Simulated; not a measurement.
# C5H8 (spiropentane): BLYP/cc-pVDZ

What is the electronic atomisation energy of C5H8 (spiropentane) at BLYP/cc-pVDZ? 

The results are computed with an electronic-structure code.

24 further runs of the same task are left out: 24 set aside as unsound or not needed. Runs told in other sessions of the task aren't counted.

## (1) The structure to begin with

C5H8 has 13 atoms, charge 0, and is taken as a singlet. As SMILES, `C1CC12CC2`. The coordinates come from a PBE0-D4/def2-TZVP relaxation.

Bond lengths: C1–C2 1.518 Å, C1–C3 1.473 Å, C2–C3 1.473 Å, C3–C4 1.473 Å, C3–C5 1.473 Å, C4–C5 1.518 Å, C1–H6 1.084 Å, C1–H7 1.084 Å, C2–H8 1.084 Å, C2–H9 1.084 Å, C4–H10 1.084 Å, C4–H11 1.084 Å, C5–H12 1.084 Å, C5–H13 1.084 Å. Some angles: C1–C2–C3 59.0°, C2–C1–C3 59.0°, C1–C3–C2 62.0°, C1–C3–C4 137.3°, C1–C3–C5 137.3°, C2–C3–C4 137.3°, C2–C3–C5 137.3°, C4–C3–C5 62.0°, C3–C4–C5 59.0°, C3–C5–C4 59.0°.

## (2) The energy at BLYP/cc-pVDZ

Contents of in.yaml:

```yaml
crystal:
  periodic: [false, false, false]
  atoms:
    - {symbol: C, position_ang: [-0.628060, 0.286420, 1.300910]}
    - {symbol: C, position_ang: [-1.017930, -0.940960, 0.497180]}
    - {symbol: C, position_ang: [0.000000, 0.000020, 0.000010]}
    - {symbol: C, position_ang: [1.364390, -0.073670, -0.549380]}
    - {symbol: C, position_ang: [0.281610, 0.728210, -1.248690]}
    - {symbol: H, position_ang: [-0.044530, 0.131660, 2.201560]}
    - {symbol: H, position_ang: [-1.346770, 1.096080, 1.360470]}
    - {symbol: H, position_ang: [-1.994280, -0.942410, 0.025600]}
    - {symbol: H, position_ang: [-0.692030, -1.906820, 0.866690]}
    - {symbol: H, position_ang: [1.684080, -0.998620, -1.016190]}
    - {symbol: H, position_ang: [2.153040, 0.477550, -0.049550]}
    - {symbol: H, position_ang: [-0.114270, 0.333180, -2.177600]}
    - {symbol: H, position_ang: [0.354750, 1.809360, -1.211000]}
basis:
  gaussian:
    orbitals: cc-pVDZ
hamiltonian:
  xc: {name: BLYP}
accuracy: high
output:
  orbitals: {seedname: orbitals}
```

On the command line:

```sh
dft run in.yaml --threads 1 --pin off --max-ram 3480MiB --events-out events.jsonl --progress --plain --runs-dir runs
```

What it wrote:

```text
Warning: RAYON_NUM_THREADS=1 ignored (pool sized by the plan → 1); use --threads N
Functional definition: BLYP
  name "BLYP"
  parameter beta = 0.0042
  parameter a = 0.04918
  parameter b = 0.132
  parameter c = 0.2533
  parameter d = 0.349
  exchange = b88_x(beta = beta)
  correlation = lyp_c(a = a, b = b, c = c, d = d)
2686 factors; integrals over basis functions are off by at most 3.4e-9 eV
mean field evaluation 1: about -5297.1263 eV, gradient 6.9e1 eV
mean field evaluation 2: about -5277.7861 eV, gradient 1.1e2 eV
mean field evaluation 4: about -5310.2065 eV, gradient 7.2e0 eV
mean field evaluation 8: about -5310.3138 eV, gradient 1.6e-2 eV
mean field evaluation 16: about -5310.3138 eV, gradient 3.6e-7 eV
mean field -5310.31376791 eV, -195.1504315107 hartree, gradient 2.2e-8 eV, S^2 0.000000; 0 other end points of the search recorded, 0 dependent functions left out
reference -5310.31383299 eV, -195.1504339025 hartree; 19, 19 occupied and 91, 91 virtual orbitals, 2686 factors
Total energy: -5310.31383299 eV, -195.1504339025 hartree
```

Wall time 8.7 s (1 thread of Arm Neoverse V2, shared host); peak memory 0.35 GiB.

## (3) The C atom at the same level

Contents of run.yaml:

```yaml
crystal:
  periodic: [false, false, false]
  atoms:
    - {symbol: C, position_ang: [0.000000, 0.000000, 0.000000]}
basis:
  gaussian: {orbitals: cc-pVDZ}
magnetization: {spin_polarized: true, initial_magnetization: 2}
hamiltonian: {xc: {name: BLYP}}
accuracy: high
```

Run the same way, it converges to -37.83784 Eh (log not shown).

## (4) The H atom

Contents of job.yaml:

```yaml
basis:
  gaussian:
    orbitals: cc-pVDZ
crystal:
  periodic: [false, false, false]
  atoms:
    - {symbol: H, position_ang: [0.000000, 0.000000, 0.000000]}
magnetization:
  spin_polarized: true
  initial_magnetization: 1
hamiltonian:
  xc: {name: BLYP}
accuracy: high
```

Run the same way, it converges to -0.49640 Eh (log not shown).

## (5) What came out

Level: BLYP/cc-pVDZ.

| quantity | value |
| --- | --- |
| molecule: total energy | -195.15043 Eh |
| molecule: HOMO energy | -6.22 eV |
| molecule: LUMO energy | 1.52 eV |
| molecule: HOMO–LUMO gap | 7.75 eV |
| C atom: total energy | -37.83784 Eh |
| C atom: ⟨S²⟩ | 2.002 |
| H atom: total energy | -0.49640 Eh |
| H atom: ⟨S²⟩ | 0.750 |
| electronic atomisation energy | 54.151 eV |

Taking the molecule apart into free atoms costs 54.15 eV (1249 kcal/mol), before zero-point energy and without spin-orbit coupling.
